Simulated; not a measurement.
# SnTePt: one candidate of a structure search

Where does this trial cell of SnTePt go when cell and atoms are let free?

Program: an electronic-structure code. Level of theory: DFT PBE, scalar-relativistic, plane waves, PAW. These are calculated values, not measurements.

1 further run of the same task is left out (it didn't finish).

### 1 The system as given

The structure is tetragonal, space group P4/mmm (No. 123). Conventional cell: a = 4.564 Å, b = 4.564 Å, c = 4.459 Å, α = 90.00°, β = 90.00°, γ = 90.00°. Sn (site symmetry 4/mmm) is surrounded by 2 Pt at 2.23 Å. Te (site symmetry 4/mmm) is surrounded by 4 Pt at 3.23 Å. Around Pt (site symmetry 4/mmm) lie 2 Sn at 2.23 Å and 4 Te at 3.23 Å.

Coordinates:

```xyz
3
Lattice="4.5645 0.0000 0.0000 0.0000 4.5645 0.0000 0.0000 0.0000 4.4586" Properties=species:S:1:pos:R:3 pbc="T T T"
Sn    2.2822    2.2822    2.2293
Te    0.0000    0.0000    0.0000
Pt    2.2822    2.2822    0.0000
```

A structure generator made this guess: random cell by space group and Wyckoff sites (P4/mmm, No. 123). Lengths come from tabulated atomic sizes and are only a guess.

### 2 A first look at the guess

input.yaml reads:

```yaml
crystal:
  lattice:
    - [4.56447517, 0.0, 0.0]
    - [0.0, 4.56447517, 0.0]
    - [0.0, 0.0, 4.45857458]
  atoms:
    - { symbol: Sn, position: [0.5, 0.5, 0.5] }
    - { symbol: Te, position: [0.0, 0.0, 0.0] }
    - { symbol: Pt, position: [0.5, 0.5, 0.0] }
basis:
  ecutwfc: 420
kpoints:
  mp_grid: { grid: [4, 4, 4] }
hamiltonian:
  xc: pbe
scf:
  occupations: { method: gaussian, width: 0.1 }
  lower_state_search: "off"
output:
  forces: true
  stress: true
  eigenvalues: true
```

Command:

```console
$ dft run input.yaml --threads 1 --pin off --max-ram 2560MiB --backend cpu --events-out ev --progress --plain --runs-dir out
```

What it wrote (excerpt; [...] marks lines left out):

```text
[...]
SCF converged after 7 iterations
Free energy (F): -25524.825153 eV
[...]
E sigma→0 (E₀):  -25524.819207 eV
Entropy (-TS):   -0.011891 eV (-3.964 meV/atom)
Fermi energy:    8.925280 eV
[...]
--- Forces (eV/Å), atoms counted from 1 ---
  atom   1  Sn     0.00000000    -0.00000000     0.00000000
  atom   2  Te     0.00000000     0.00000000     0.00000000
  atom   3  Pt     0.00000000    -0.00000000     0.00000000
[...]
--- Stress (GPa, compression-positive) ---
       -8.236478       0.000000       0.000000
        0.000000      -8.236478       0.000000
        0.000000       0.000000      49.402731
  P = ⅓ Tr σ = 10.9766 GPa (109.766 kbar)
--- Band table (eV; the first three rows and the last of 18) ---
[...]
```

Wall time 2.8 s (1 thread of Arm Neoverse V2, shared host); peak memory 0.37 GiB.

From the probe: pressure 11.0 GPa, largest force 0.00 eV/Å, gap on this mesh none (metal). A cheap, loose relaxation comes first.

### 3 Coarse relaxation

input.yaml: that of step 2 with these lines changed.

```diff
@@ -22 +22,6 @@
   eigenvalues: true
+relax:
+  adjacent_minimum: "off"
+  f_tol: 0.04
+  max_steps: 70
+  cell: { stress_tol: 0.4 }
```

Command:

```console
$ dft run input.yaml --threads 1 --pin off --max-ram 2560MiB --backend cpu --events-out ev --progress --plain --runs-dir out
```

What it wrote:

```text
Warning: RAYON_NUM_THREADS=1 ignored (pool sized by the plan → 1); use --threads N
Engine: dft, aarch64-unknown-linux-gnu
Pseudopotentials: kind: paw
Pseudopotential: Sn, paw, valence charge 14, recommended cutoff 420 eV (normal), Sn.paw
Pseudopotential: Te, paw, valence charge 16, recommended cutoff 420 eV (normal), Te.paw
Pseudopotential: Pt, paw, valence charge 18, recommended cutoff 420 eV (normal), Pt.paw
Functional definition: PBE
  parameter kappa = 0.804
  parameter beta = 0.06672455060314922
  exchange = pbe_x(kappa = kappa, mu = beta*pi^2/3)
  correlation = pbe_c(beta = beta)
Crystal: 3 atoms, lattice volume = 92.892 Å³
Basis set: ecut = 420 eV, 1831 PW (Γ), exchange–correlation on 64×64×60 points (8 copies of the dense FFT grid, shifted against one another)
Bands: 29, of which v1, the nominal top of the filled ones, is band 24 counted from 1 (23 counted from 0)
Symmetry: 16 space group operations
Space group: P4/mmm (ITA 123), of the structure as read, at distance tolerance 4.5e-5 Å
k-points: 18 of 64
Non-local potential: Sn, projectors of the file, l = 0: 2, l = 1: 2, l = 2: 2, l = 3: 2
Non-local potential: Te, projectors of the file, l = 0: 2, l = 1: 2, l = 2: 2, l = 3: 2
Non-local potential: Pt, projectors of the file, l = 0: 3, l = 1: 2, l = 2: 2, l = 3: 1
PAW form: soft (Blöchl's): semilocal exchange-correlation on the pseudo side does not see the compensation charge
PAW one-centre angular grid: Sn, 590 points (default); XC on 64 Gauss nodes
PAW one-centre angular grid: Te, 590 points (default); XC on 64 Gauss nodes
PAW one-centre angular grid: Pt, 590 points (default); XC on 64 Gauss nodes
Initial density: superposition of atomic densities (neutral atoms: chi_scale 0, normalization atom), corrected by the library's trained network
Initial wavefunctions: pseudopotential atomic-orbital guess
Functional: x = pbe(κ = 0.804, μ = 0.2195149727645171), c = pbe(β = 0.06672455060314922)
SCF iter   1: F=—  HF=-25524.834550 eV  |F-HF|=—  |Δ(HF+E_count)|=         —  Δρ=5.12e-3  dr2=4.46e-2  ethr=1.77e-3  ⟨swp⟩=6.9  Hψ=2346  notcnv=0
preconditioner: auto → LDOS  [metal: Δε(μ)=0.018 eV  Ē_g=7.486 eV  σ=0.100 eV  W_gap=0.10  n_scr=26 (ndim 8)  ℏωp=17.2 eV  f_vac=0.050  D(μ)=2.01/eV (n_scr^D=18)  β→1.0]
SCF iter   2: F=—  HF=-25524.825346 eV  |F-HF|=—  |Δ(HF+E_count)|=   9.20e-3  Δρ=2.12e-3  dr2=3.93e-3  ethr=9.29e-5  ⟨swp⟩=2.0  Hψ=911  notcnv=0  defer=8
SCF iter   3: F=—  HF=-25524.825443 eV  |F-HF|=—  |Δ(HF+E_count)|=   9.71e-5  Δρ=1.03e-3  dr2=1.17e-3  ethr=8.19e-6  ⟨swp⟩=2.0  Hψ=917  notcnv=0  defer=8
SCF iter   4: F=—  HF=-25524.825199 eV  |F-HF|=—  |Δ(HF+E_count)|=   2.44e-4  Δρ=2.33e-4  dr2=8.10e-5  ethr=2.43e-6  ⟨swp⟩=2.1  Hψ=759  notcnv=0  defer=8
SCF iter   5: F=—  HF=-25524.825153 eV  |F-HF|=—  |Δ(HF+E_count)|=   4.62e-5  Δρ=1.28e-4  dr2=1.33e-5  ethr=1.69e-7  ⟨swp⟩=2.3  Hψ=930  notcnv=0  defer=8
SCF iter   6: F=—  HF=-25524.825153 eV  |F-HF|=—  |Δ(HF+E_count)|=   2.27e-7  Δρ=3.37e-5  dr2=1.14e-6  ethr=2.77e-8  ⟨swp⟩=2.1  Hψ=781  notcnv=0  defer=8
SCF iter   7: F=-25524.825153 eV  HF=-25524.825153 eV  |F-HF|=9.38e-9  |Δ(HF+E_count)|=   1.43e-7  Δρ=7.25e-6  dr2=5.57e-8  ethr=2.08e-10  ⟨swp⟩=7.0  Hψ=2527  notcnv=0
SCF 1 converged in 7 iterations: F = -25524.825153 eV  dr2 = 5.57e-8
relax step   1: F+E_penalty+E_count = -25524.82515282 eV  Δ(F+E_penalty+E_count) = +0.000e0 eV  max|allowed force component| = 6.324e-29 eV/Å  Δτ_max = 0.0000 Å  P = +10.977 GPa  Ω = 92.892 Å³  (7 SCF iters, dr2 threshold 1.00e-7 eV, accepted)
Crystal: 3 atoms, lattice volume = 95.328 Å³
Basis set: ecut = 420 eV, 1863 PW (Γ), exchange–correlation on 64×64×60 points (8 copies of the dense FFT grid, shifted against one another)
Initial density: handed on by an earlier stage of this run
Initial wavefunctions: those handed on with the density
iter 1 solved again at ethr=6.73e-5 eV; its pass at ethr=3.10e-3 eV (dr2=3.23e-2 eV) is discarded
SCF iter   1: F=—  HF=-25525.930329 eV  |F-HF|=—  |Δ(HF+E_count)|=         —  Δρ=4.10e-3  dr2=3.20e-2  ethr=6.73e-5  ⟨swp⟩=1.8  Hψ=2985  notcnv=0
preconditioner: auto → LDOS  [insulator: Δε(μ)=0.133 eV  Ē_g=7.195 eV  σ=0.100 eV  W_gap=0.64  n_scr=26 (ndim 8)  ℏωp=17.0 eV  f_vac=0.036  D(μ)=1.61/eV (n_scr^D=6)  ε∞_Penn≈6.6  β→1.0]
SCF iter   2: F=—  HF=-25525.927918 eV  |F-HF|=—  |Δ(HF+E_count)|=   2.41e-3  Δρ=3.11e-3  dr2=1.25e-2  ethr=6.66e-5  ⟨swp⟩=2.0  Hψ=726  notcnv=0
SCF iter   3: F=—  HF=-25525.925811 eV  |F-HF|=—  |Δ(HF+E_count)|=   2.11e-3  Δρ=9.42e-4  dr2=1.33e-3  ethr=2.60e-5  ⟨swp⟩=2.0  Hψ=697  notcnv=0
SCF iter   4: F=—  HF=-25525.925601 eV  |F-HF|=—  |Δ(HF+E_count)|=   2.09e-4  Δρ=1.68e-4  dr2=4.83e-5  ethr=2.77e-6  ⟨swp⟩=2.0  Hψ=633  notcnv=0
SCF iter   5: F=—  HF=-25525.925564 eV  |F-HF|=—  |Δ(HF+E_count)|=   3.77e-5  Δρ=2.70e-5  dr2=8.96e-7  ethr=1.01e-7  ⟨swp⟩=2.0  Hψ=660  notcnv=0
SCF iter   6: F=-25525.925564 eV  HF=-25525.925564 eV  |F-HF|=1.06e-9  |Δ(HF+E_count)|=   3.43e-7  Δρ=6.16e-6  dr2=3.36e-8  ethr=6.25e-10  ⟨swp⟩=7.0  Hψ=2370  notcnv=0
SCF 2 converged in 6 iterations: F = -25525.925564 eV  dr2 = 3.36e-8
relax step   2: F+E_penalty+E_count = -25525.92556400 eV  Δ(F+E_penalty+E_count) = -1.100e0 eV  max|allowed force component| = 5.285e-29 eV/Å  Δτ_max = 0.0000 Å  P = +2.533 GPa  Ω = 95.328 Å³  energy of the carried Pulay correction = -1.425e-3 eV  (6 SCF iters, dr2 threshold 3.00e-7 eV, accepted)
Crystal: 3 atoms, lattice volume = 89.317 Å³
Basis set: ecut = 420 eV, 1721 PW (Γ), exchange–correlation on 64×64×60 points (8 copies of the dense FFT grid, shifted against one another)
iter 1 solved again at ethr=2.78e-4 eV; its pass at ethr=3.10e-3 eV (dr2=1.33e-1 eV) is discarded
SCF iter   1: F=—  HF=-25526.692119 eV  |F-HF|=—  |Δ(HF+E_count)|=         —  Δρ=8.74e-3  dr2=1.31e-1  ethr=2.78e-4  ⟨swp⟩=1.3  Hψ=2932  notcnv=0
preconditioner: auto → Kerker (q_TF=auto, 2.460 Å⁻¹)  [metal: Δε(μ)=0.088 eV  Ē_g=7.275 eV  σ=0.100 eV  W_gap=0.43  n_scr=26 (ndim 8)  ℏωp=17.6 eV  f_vac=0.004  D(μ)=2.98/eV (n_scr^D=26)]
SCF iter   2: F=—  HF=-25526.675732 eV  |F-HF|=—  |Δ(HF+E_count)|=   1.64e-2  Δρ=4.40e-3  dr2=3.83e-2  ethr=2.72e-4  ⟨swp⟩=1.1  Hψ=524  notcnv=0
SCF iter   3: F=—  HF=-25526.669518 eV  |F-HF|=—  |Δ(HF+E_count)|=   6.21e-3  Δρ=8.36e-4  dr2=7.37e-4  ethr=7.98e-5  ⟨swp⟩=2.0  Hψ=580  notcnv=0
SCF iter   4: F=—  HF=-25526.669520 eV  |F-HF|=—  |Δ(HF+E_count)|=   1.44e-6  Δρ=2.38e-4  dr2=1.04e-4  ethr=1.54e-6  ⟨swp⟩=2.3  Hψ=856  notcnv=0
SCF iter   5: F=—  HF=-25526.669546 eV  |F-HF|=—  |Δ(HF+E_count)|=   2.62e-5  Δρ=1.03e-4  dr2=3.00e-5  ethr=2.17e-7  ⟨swp⟩=2.3  Hψ=732  notcnv=0
SCF iter   6: F=—  HF=-25526.669548 eV  |F-HF|=—  |Δ(HF+E_count)|=   2.71e-6  Δρ=4.78e-5  dr2=6.15e-6  ethr=6.25e-8  ⟨swp⟩=2.0  Hψ=786  notcnv=0
SCF iter   7: F=-25526.669549 eV  HF=-25526.669549 eV  |F-HF|=1.41e-8  |Δ(HF+E_count)|=   2.14e-7  Δρ=1.29e-5  dr2=2.21e-7  ethr=6.25e-10  ⟨swp⟩=5.3  Hψ=2541  notcnv=0
SCF 3 converged in 7 iterations: F = -25526.669549 eV  dr2 = 2.21e-7
relax step   3: F+E_penalty+E_count = -25526.66954871 eV  Δ(F+E_penalty+E_count) = -7.440e-1 eV  max|allowed force component| = 4.156e-28 eV/Å  Δτ_max = 0.0000 Å  P = +0.478 GPa  Ω = 89.317 Å³  energy of the carried Pulay correction = +5.781e-4 eV  (7 SCF iters, dr2 threshold 3.00e-7 eV, accepted)
[... 13 lines left out ...]
relax step   4: F+E_penalty+E_count = -25526.99781300 eV  Δ(F+E_penalty+E_count) = -3.283e-1 eV  max|allowed force component| = 3.708e-29 eV/Å  Δτ_max = 0.0000 Å  P = +2.085 GPa  Ω = 82.471 Å³  energy of the carried Pulay correction = +3.211e-3 eV  (7 SCF iters, dr2 threshold 3.00e-7 eV, accepted)
[... 12 lines left out ...]
relax step   5: F+E_penalty+E_count = -25527.02827649 eV  Δ(F+E_penalty+E_count) = -3.046e-2 eV  max|allowed force component| = 1.249e-29 eV/Å  Δτ_max = 0.0000 Å  P = -1.666 GPa  Ω = 85.512 Å³  energy of the carried Pulay correction = +1.420e-3 eV  (7 SCF iters, dr2 threshold 3.00e-7 eV, accepted)
[... 11 lines left out ...]
relax step   6: F+E_penalty+E_count = -25527.04085580 eV  Δ(F+E_penalty+E_count) = -1.258e-2 eV  max|allowed force component| = 6.771e-29 eV/Å  Δτ_max = 0.0000 Å  P = +0.012 GPa  Ω = 83.294 Å³  energy of the carried Pulay correction = +2.483e-3 eV  (6 SCF iters, dr2 threshold 3.00e-7 eV, accepted)
[... 12 lines left out ...]
relax step   7: F+E_penalty+E_count = -25527.04264681 eV  Δ(F+E_penalty+E_count) = -1.791e-3 eV  max|allowed force component| = 2.781e-29 eV/Å  Δτ_max = 0.0000 Å  P = +0.032 GPa  Ω = 83.400 Å³  energy of the carried Pulay correction = +2.489e-3 eV  (6 SCF iters, dr2 threshold 3.00e-7 eV, accepted)
Basis set: ecut = 420 eV, 1617 PW (Γ), exchange–correlation on 54×54×72 points (8 copies of the dense FFT grid, shifted against one another)
Initial wavefunctions: pseudopotential atomic-orbital guess (no wavefunctions were taken with the density)
iter 1 solved again at ethr=1.52e-7 eV; its pass at ethr=3.10e-3 eV (dr2=7.27e-5 eV) is discarded
SCF iter   1: F=—  HF=-25527.046015 eV  |F-HF|=—  |Δ(HF+E_count)|=         —  Δρ=4.72e-4  dr2=1.84e-5  ethr=1.52e-7  ⟨swp⟩=3.7  Hψ=3605  notcnv=0
preconditioner: auto → Resta (q_TF=auto, 2.488 Å⁻¹)  ε∞=3.8  [insulator: Δε(μ)=0.179 eV  Ē_g=13.324 eV  σ=0.100 eV  W_gap=0.78  n_scr=20 (ndim 8)  ℏωp=22.3 eV  f_vac=0.007  D(μ)=1.62/eV (n_scr^D=6)  ε∞_Penn≈3.8]
SCF iter   2: F=—  HF=-25527.046648 eV  |F-HF|=—  |Δ(HF+E_count)|=   6.33e-4  Δρ=2.41e-4  dr2=4.16e-6  ethr=3.84e-8  ⟨swp⟩=2.3  Hψ=767  notcnv=0
SCF iter   3: F=—  HF=-25527.046859 eV  |F-HF|=—  |Δ(HF+E_count)|=   2.11e-4  Δρ=2.77e-5  dr2=6.82e-8  ethr=8.66e-9  ⟨swp⟩=2.0  Hψ=956  notcnv=0
SCF iter   4: F=—  HF=-25527.046861 eV  |F-HF|=—  |Δ(HF+E_count)|=   2.05e-6  Δρ=2.42e-6  dr2=2.79e-9  ethr=1.42e-10  ⟨swp⟩=2.0  Hψ=760  notcnv=0
iter 5 did not close the SCF: its close was put off for the readings that it lacked (scf_convergence_deferred on its scf_iter line)
SCF iter   5: F=-25527.046861 eV  HF=-25527.046861 eV  |F-HF|=7.28e-11  |Δ(HF+E_count)|=   6.69e-9  Δρ=3.71e-7  dr2=1.04e-10  ethr=5.81e-12  ⟨swp⟩=2.0  Hψ=754  notcnv=0
SCF iter   6: F=-25527.046861 eV  HF=-25527.046861 eV  |F-HF|=7.28e-12  |Δ(HF+E_count)|=  4.37e-11  Δρ=1.02e-7  dr2=1.31e-11  ethr=1.00e-12  ⟨swp⟩=3.7  Hψ=1965  notcnv=0
SCF 8 converged in 6 iterations: F = -25527.046861 eV  dr2 = 1.31e-11
relax step   8: F+E_penalty+E_count = -25527.04686088 eV  Δ(F+E_penalty+E_count) = -4.214e-3 eV  max|allowed force component| = 3.024e-29 eV/Å  Δτ_max = 0.0000 Å  P = +0.091 GPa  Ω = 83.400 Å³  stress off target by 1.15e-1 GPa  SCF on the basis re-selected at this cell (its energy is not comparable with the rows above)  (6 SCF iters)
basis re-selected at this cell: Δ(F+E_penalty+E_count) = -4.214e-3 eV, ΔP = +0.059 GPa vs the last step (what re-selecting the basis moved, of the pressure what is left beyond the Pulay correction that the steps carried, after the strain that the cell walked since its last selection, with what the two solves' SCF thresholds leave and, on support functions, any second-order correction that the steps lacked; it is no measure of the basis error at this ecutwfc). The dense FFT grid was sized anew with the basis: this SCF ran on 27×27×36 points, the steps before it on 32×32×30, so part of this shift can come from that change (see relax.cell in the input reference). This SCF's stress stands 1.15e-1 GPa from its target on what of the cell is left free (relax.cell.stress_tol is 4.00e-1 GPa) and its largest allowed force component is 3.02e-29 eV/Å (relax.f_tol is 4.00e-2 eV/Å): within both
SCF converged after 6 iterations
Free energy (F): -25527.046861 eV
Harris-Foulkes:  -25527.046861 eV  (|F-HF|=7.28e-12)
Internal energy: -25527.038742 eV  (E = F + TS)
E sigma→0 (E₀):  -25527.042801 eV
Entropy (-TS):   -0.008119 eV (-2.706 meV/atom)
Fermi energy:    11.070707 eV
--- Per-component energies (eV) ---
  E_band       = -660.280405
  E_kinetic    = 1004.833633
  E_local      = -4880.305297  (includes V_loc(G=0)·N_el)
  E_nonlocal   = -142.514180
  E_hartree    = 2441.778226
  E_xc         = -768.052541
  E_vxc        = -502.058346  (∫ρ·V_xc dr)
  E_paw        = -18252.599657  (= ΣΔE_a)
  E_vpaw       = -1023.792728  (= ΣTr[D̂ρ^β])
  E_aug_tail   = -0.000018  (compensation charges beyond the density's cutoff)
  E_ewald      = -4930.178908
  E_smearing   = -0.008119  (= −TS)
  E_closure    = 0.000000  (closes the sum)
  Σ components = -25527.046861   (vs F -25527.046861, Δ=0.00e0)
--- Forces (eV/Å), atoms counted from 1 ---
  atom   1  Sn     0.00000000     0.00000000     0.00000000
  atom   2  Te    -0.00000000     0.00000000     0.00000000
  atom   3  Pt     0.00000000    -0.00000000    -0.00000000
  max |Σ_I F_I| component: 8.24e-29 eV/Å
--- Stress (GPa, compression-positive) ---
        0.078246       0.000000       0.000000
        0.000000       0.078246      -0.000000
        0.000000      -0.000000       0.115151
  P = ⅓ Tr σ = 0.0905 GPa (0.905 kbar)
--- Band table (eV; the first three rows and the last of 18) ---
  k-point 0: bands = ["-87.2234", "-41.6527", "-41.4048", "-41.4048", "-26.2650", "-26.2628", "-26.1520", "-26.1520", "-26.1192", "-10.9392", "-10.9105", "-10.8415", "-10.7611", "-10.7611", "-1.3058", "2.8607", "7.4327", "7.5523", "8.0331", "8.1023", "8.1023", "9.0961", "9.0961", "9.5440", "11.9491", "12.9272", "13.7695", "13.7695", "16.6341"]
  k-point 1: bands = ["-87.2233", "-41.6539", "-41.4049", "-41.4049", "-26.2650", "-26.2628", "-26.1520", "-26.1520", "-26.1192", "-10.9391", "-10.9105", "-10.8117", "-10.7584", "-10.7584", "-1.1990", "2.8586", "6.6105", "7.5600", "7.8833", "7.8833", "8.0325", "9.2930", "9.2930", "9.7910", "11.1627", "13.8469", "13.8469", "14.3178", "16.6443"]
  k-point 2: bands = ["-87.2233", "-41.6551", "-41.4049", "-41.4049", "-26.2650", "-26.2628", "-26.1520", "-26.1520", "-26.1191", "-10.9391", "-10.9104", "-10.7819", "-10.7557", "-10.7557", "-1.0828", "2.8587", "5.9742", "7.5677", "7.7134", "7.7134", "8.0319", "9.4440", "9.4440", "9.9063", "10.5912", "13.9045", "13.9045", "16.6578", "17.2977"]
  k-point 17: bands = ["-87.2233", "-41.6549", "-41.4068", "-41.4068", "-26.2641", "-26.2594", "-26.1528", "-26.1528", "-26.1172", "-10.9228", "-10.9058", "-10.7704", "-10.7619", "-10.7619", "-0.0794", "4.6785", "6.0105", "7.0041", "7.0041", "7.0789", "7.0789", "8.7952", "8.8109", "8.9354", "9.4168", "11.3351", "11.3351", "18.4344", "19.9523"]
--- Relaxed structure (7 steps of the walk, 7 accepted, 1 SCFs on fresh bases) ---
  F+E_penalty+E_count = -25527.04686088 eV   max|allowed force component| = 3.024e-29 eV/Å   (the final SCF, on the basis selected at the relaxed cell)
  cell:  # Å, volume = 83.3999 Å³
    - [4.033963475593571, -1.8440061367403686e-33, 0.0]
    - [-1.6499002276098034e-33, 4.033963475593571, 0.0]
    - [0.0, 0.0, 5.125093187156057]
  atoms:
    - { symbol: Sn, position: [0.5, 0.5, 0.5000000000000001] }
    - { symbol: Te, position: [-1.1237696130931426e-33, 5.591515430470293e-35, 0.0] }
    - { symbol: Pt, position: [0.5, 0.5, 0.0] }
```

It took 24 s on 1 thread of Arm Neoverse V2, shared host; peak memory 0.39 GiB.

Step by step:

```
step  energy from step 1 (eV/cell)  largest force component (eV/Å)  pressure (GPa)  volume (Å³)
   1                        0.0000                          0.0000           10.98        92.89
   2                       -1.1004                          0.0000            2.53        95.33
   3                       -1.8444                          0.0000            0.48        89.32
   4                       -2.1727                          0.0000            2.09        82.47
   5                       -2.2031                          0.0000           -1.67        85.51
   6                       -2.2157                          0.0000            0.01        83.29
   7                       -2.2175                          0.0000            0.03        83.40
   8                       -2.2217                          0.0000            0.09        83.40
```

Step 1 is the start. Step 8 repeats the geometry before it on a plane-wave basis chosen anew for that cell, so its energy need not be comparable with the rows above.

|  | before | after | change |
| --- | --- | --- | --- |
| a (Å) | 4.564 | 4.034 | -11.6 % |
| b (Å) | 4.564 | 4.034 | -11.6 % |
| c (Å) | 4.459 | 5.125 | +14.9 % |
| volume (Å³/atom) | 30.96 | 27.80 | -10.2 % |
| shortest distance (Å) | 2.229 | 2.563 | +14.9 % |
| space group (0.01 Å) | P4/mmm | P4/mmm | same |

Forces and stress were held to the start's 16 operations: a distortion of lower symmetry was not tested.

[end of part 1 of 2]
